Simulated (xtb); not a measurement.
**CH7NSi3 (SMILES N#C[SiH2][SiH2][SiH3]) at GFN1-xTB**

Aim: the vertical singlet–triplet gap of CH7NSi3 at GFN1-xTB, from 2 runs. 

The results are computed with xtb 6.7.1.

13 further runs of the same task are left out: 13 set aside as unsound or not needed.

## (1) The structure to begin with

CH7NSi3 has 12 atoms, charge 0, and is taken as a singlet. As SMILES, `N#C[SiH2][SiH2][SiH3]`. The coordinates come from a GFN2-xTB relaxation. This is one conformer, not always the lowest.

Bond lengths: N1–C2 1.146 Å, C2–Si3 1.867 Å, Si3–Si4 2.323 Å, Si4–Si5 2.316 Å, Si3–H6 1.468 Å, Si3–H7 1.468 Å, Si4–H8 1.472 Å, Si4–H9 1.472 Å, Si5–H10 1.465 Å, Si5–H11 1.465 Å, Si5–H12 1.463 Å. Some angles: N1–C2–Si3 178.0°, C2–Si3–Si4 110.7°, Si3–Si4–Si5 114.6°, C2–Si3–H6 102.9°, C2–Si3–H7 102.9°, Si4–Si3–H6 115.5°, Si4–Si3–H7 115.6°, Si3–Si4–H8 108.1°, Si3–Si4–H9 108.0°, Si5–Si4–H8 110.8°.

## (2) Energy and forces at GFN1-xTB

The input, mol.xyz:

```xyz
12
CH7NSi3
N     -3.645800    -0.898340     1.767830
C     -2.691770    -0.323750     1.496120
Si    -1.118320     0.560110     1.018080
Si     0.137900    -0.733610    -0.446830
Si     2.086440     0.273200    -1.191920
H     -1.610090     1.832330     0.475600
H     -0.491760     0.837220     2.316490
H     -0.724090    -1.107050    -1.580070
H      0.431640    -2.015000     0.215830
H      2.967430     0.607480    -0.069730
H      1.798000     1.528640    -1.890270
H      2.860400    -0.561230    -2.111140
```

Started as:

```
$ xtb mol.xyz --grad --gfn 1 --json > run.log
```

What it wrote:

```text
* xtb version 6.7.1
[...]
          :  # basis functions                  52          :
[...]
          :  # electrons                        28          :
[...]
          :  Hamiltonian                  GFN1-xTB          :
[...]
          :  net charge                          0          :
          :  unpaired electrons                  0          :
[...]
   *** convergence criteria satisfied after 10 iterations ***
[...]
         ::                     SUMMARY                     ::
         :::::::::::::::::::::::::::::::::::::::::::::::::::::
         :: total energy             -14.579948329619 Eh    ::
         :: gradient norm              0.047614185345 Eh/a0 ::
         :: HOMO-LUMO gap              3.335593591398 eV    ::
         ::.................................................::
         :: SCC energy               -14.768065100355 Eh    ::
         :: -> electrostatic           0.021768883765 Eh    ::
         :: repulsion energy           0.193065266866 Eh    ::
         :: dispersion energy         -0.004948496131 Eh    ::
         :: halogen bond corr.         0.000000000000 Eh    ::
         :: add. restraining           0.000000000000 Eh    ::
         :: total charge               0.000000000000 e     ::
         :::::::::::::::::::::::::::::::::::::::::::::::::::::
[...]
        14        2.0000           -0.4243891             -11.5482 (HOMO)
        15                         -0.3018083              -8.2126 (LUMO)
[...]
     #   Z sym  total        # sym  WBO       # sym  WBO       # sym  WBO
 ---------------------------------------------------------------------------
     1   7 N    2.999 --     2 C    2.792     3 Si   0.168
     2   6 C    3.878 --     1 N    2.792     3 Si   1.004
     3  14 Si   4.165 --     2 C    1.004     4 Si   0.986     6 H    0.899
                             7 H    0.899     1 N    0.168     5 Si   0.104
     4  14 Si   4.095 --     5 Si   1.026     3 Si   0.986     8 H    0.878
                             9 H    0.878
     5  14 Si   3.953 --     4 Si   1.026    10 H    0.908    11 H    0.908
                            12 H    0.906     3 Si   0.104
     6   1 H    0.990 --     3 Si   0.899
     7   1 H    0.990 --     3 Si   0.899
     8   1 H    0.989 --     4 Si   0.878
     9   1 H    0.989 --     4 Si   0.878
    10   1 H    0.989 --     5 Si   0.908
[...]
          | TOTAL ENERGY              -14.579948329619 Eh   |
          | GRADIENT NORM               0.047614185345 Eh/α |
          | HOMO-LUMO GAP               3.335593591398 eV   |
           -------------------------------------------------
[...]
```

Standard error:

```text
normal termination of xtb
```

It took 0.043 s on 1 thread of AMD EPYC 9R14 (Zen 4), shared host.

## (3) The triplet, same level

The input, in.coord:

```
$coord angs
    -3.6458000    -0.8983400     1.7678300  N
    -2.6917700    -0.3237500     1.4961200  C
    -1.1183200     0.5601100     1.0180800  Si
     0.1379000    -0.7336100    -0.4468300  Si
     2.0864400     0.2732000    -1.1919200  Si
    -1.6100900     1.8323300     0.4756000  H
    -0.4917600     0.8372200     2.3164900  H
    -0.7240900    -1.1070500    -1.5800700  H
     0.4316400    -2.0150000     0.2158300  H
     2.9674300     0.6074800    -0.0697300  H
     1.7980000     1.5286400    -1.8902700  H
     2.8604000    -0.5612300    -2.1111400  H
$end
```

Started as:

```
$ xtb in.coord --json --grad -u 2 --gfn 1 > out.txt
```

What it wrote:

```text
* xtb version 6.7.1
[...]
          :  # basis functions                  52          :
[...]
          :  # electrons                        28          :
[...]
          :  Hamiltonian                  GFN1-xTB          :
[...]
          :  net charge                          0          :
          :  unpaired electrons                  2          :
[...]
   *** convergence criteria satisfied after 13 iterations ***
[...]
         ::                     SUMMARY                     ::
         :::::::::::::::::::::::::::::::::::::::::::::::::::::
         :: total energy             -14.452446164055 Eh    ::
         :: gradient norm              0.103169586658 Eh/a0 ::
         :: HOMO-LUMO gap              0.329313953684 eV    ::
         ::.................................................::
         :: SCC energy               -14.640562934790 Eh    ::
         :: -> electrostatic           0.019380646004 Eh    ::
         :: repulsion energy           0.193065266866 Eh    ::
         :: dispersion energy         -0.004948496131 Eh    ::
         :: halogen bond corr.         0.000000000000 Eh    ::
         :: add. restraining           0.000000000000 Eh    ::
         :: total charge              -0.000000000000 e     ::
         :::::::::::::::::::::::::::::::::::::::::::::::::::::
[...]
        15        0.9983           -0.2811323              -7.6500 (HOMO)
        16        0.0017           -0.2690303              -7.3207 (LUMO)
[...]
     #   Z sym  total        # sym  WBO       # sym  WBO       # sym  WBO
 ---------------------------------------------------------------------------
     1   7 N    2.928 --     2 C    2.630     3 Si   0.195
     2   6 C    3.857 --     1 N    2.630     3 Si   1.090
     3  14 Si   4.275 --     2 C    1.090     4 Si   0.923     6 H    0.884
                             7 H    0.884     1 N    0.195     5 Si   0.187
     4  14 Si   4.059 --     5 Si   0.988     3 Si   0.923     9 H    0.883
                             8 H    0.882
     5  14 Si   3.986 --     4 Si   0.988    11 H    0.898    12 H    0.897
                            10 H    0.897     3 Si   0.187
     6   1 H    0.990 --     3 Si   0.884
     7   1 H    0.990 --     3 Si   0.884
     8   1 H    0.990 --     4 Si   0.882
     9   1 H    0.990 --     4 Si   0.883
    10   1 H    0.986 --     5 Si   0.897
[...]
          | TOTAL ENERGY              -14.452446164055 Eh   |
          | GRADIENT NORM               0.103169586658 Eh/α |
          | HOMO-LUMO GAP               0.329313953684 eV   |
           -------------------------------------------------
[...]
```

Standard error:

```text
normal termination of xtb
```

It took 0.051 s on 1 thread of AMD EPYC 9R14 (Zen 4), shared host.

## (4) Summary of results

At GFN1-xTB:

| quantity | value |
| --- | --- |
| singlet: total energy | -14.57995 Eh |
| singlet: dipole moment | 3.56 D |
| singlet: HOMO energy | -11.55 eV |
| singlet: LUMO energy | -8.21 eV |
| singlet: HOMO–LUMO gap | 3.34 eV |
| singlet: dispersion energy | -12.99 kJ/mol |
| singlet: largest force on an atom | 1.725 eV/Å |
| triplet: total energy | -14.45245 Eh |
| triplet: dipole moment | 5.48 D |
| triplet: HOMO energy (partly filled) | -7.65 eV |
| triplet: LUMO energy | -7.32 eV |
| triplet: dispersion energy | -12.99 kJ/mol |
| triplet: largest force on an atom | 3.792 eV/Å |
| vertical energy of the triplet above the singlet | 3.470 eV |

What this shows: The method runs without spin polarisation, so open shells lack the exchange term that lowers high spin: such gaps come out too high and can have the wrong sign. The largest force (singlet) is 1.73 eV/Å: the shape isn't a stationary point for this species at this level. At this shape the triplet lies 3.47 eV (335 kJ/mol) above the singlet. Mulliken charges (singlet) run from -0.24 on N1 to +0.19 on Si5.
